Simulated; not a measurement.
# Ru4C: the cost of one run

Method: DFT LDA, scalar-relativistic, plane waves, PAW.

2 further runs of the same task are left out: 2 set aside as unsound or not needed.

## 1. The structure to begin with

Symmetry: P6_3/mmc, No. 194, hexagonal system. Conventional cell: a = 2.706 Å, b = 2.706 Å, c = 4.282 Å, α = 90.00°, β = 90.00°, γ = 120.00°. Ru (site symmetry -6m2) is surrounded by 12 Ru at 2.65 to 2.71 Å.

As a file:

```
Ru
1.0
     2.70580    0.00000    0.00000
    -1.35290    2.34329    0.00000
     0.00000    0.00000    4.28190
Ru
2
Direct
  0.33333 0.66667 0.25000
  0.66667 0.33333 0.75000
```

Source of the structure: the Crystallography Open Database.

## 7. The grid

Atoms count from 1 in the order of the input.

C is moved over the surface cell; relaxed at each place: the height of the adsorbate's atoms; substrate rigid; the origin of the map has the adsorbate above Ru4.

The axes are (1) position of C5 along the first surface vector, from above Ru4: 6 values from 0.000 to 0.833, periodic; (2) position of C5 along the second surface vector, from above Ru4: 6 values from 0.000 to 0.833, periodic.

Relaxed at each point: the height of the adsorbate's atoms; substrate rigid. Points are written as (first, second).

The two vectors of the plane (Å): (2.674, 0.000, 0.000); (-1.337, 2.316, 0.000).

(The set-up runs are not shown.)

## 8. The run at (0/6, 0/6) of the map's two axes

Contents of input.yaml:

```yaml
crystal:
  lattice:
    - [2.6740588508, 0.0, 0.0]
    - [-1.3370294254, 2.315802896, 0.0]
    - [0.0, 0.0, 21.7622039047]
  atoms:
    - { symbol: Ru, position: [0.6666666667, 0.3333333333, 0.1838049132] }
    - { symbol: Ru, position: [0.3333333333, 0.6666666667, 0.2809173428] }
    - { symbol: Ru, position: [0.6666666667, 0.3333333333, 0.377631745] }
    - { symbol: Ru, position: [0.3333333333, 0.6666666667, 0.4715608745] }
    - { symbol: C, position: [0.3333333333, 0.6666666667, 0.5735726013] }
basis:
  ecutwfc: 420
kpoints:
  mp_grid: { grid: [12, 12, 1] }
hamiltonian:
  xc: lda
  pseudopotentials: { kind: paw, paw: { folder: soft_1 } }
scf:
  occupations: { method: gaussian, width: 0.1 }
output:
  forces: true
  eigenvalues: true
relax:
  adjacent_minimum: "off"
  f_tol: 0.025
  max_steps: 16
  constraints: [{ sites: [0, 1, 2, 3] }, { sites: [4], fix: xy }]
efield:
  axis: 3
  dipole_correction: true
  ramp_width: 0.04
```

Run with:

```sh
$ dft run input.yaml --threads 1 --pin off --max-ram 3072MiB --backend cpu --events-out ev --progress --plain --runs-dir out
```

Q: Estimate wall time and peak memory on 1 thread of Intel Xeon Platinum 8559C (Emerald Rapids), shared host.

About 38 s, with a peak of 0.4 GiB.
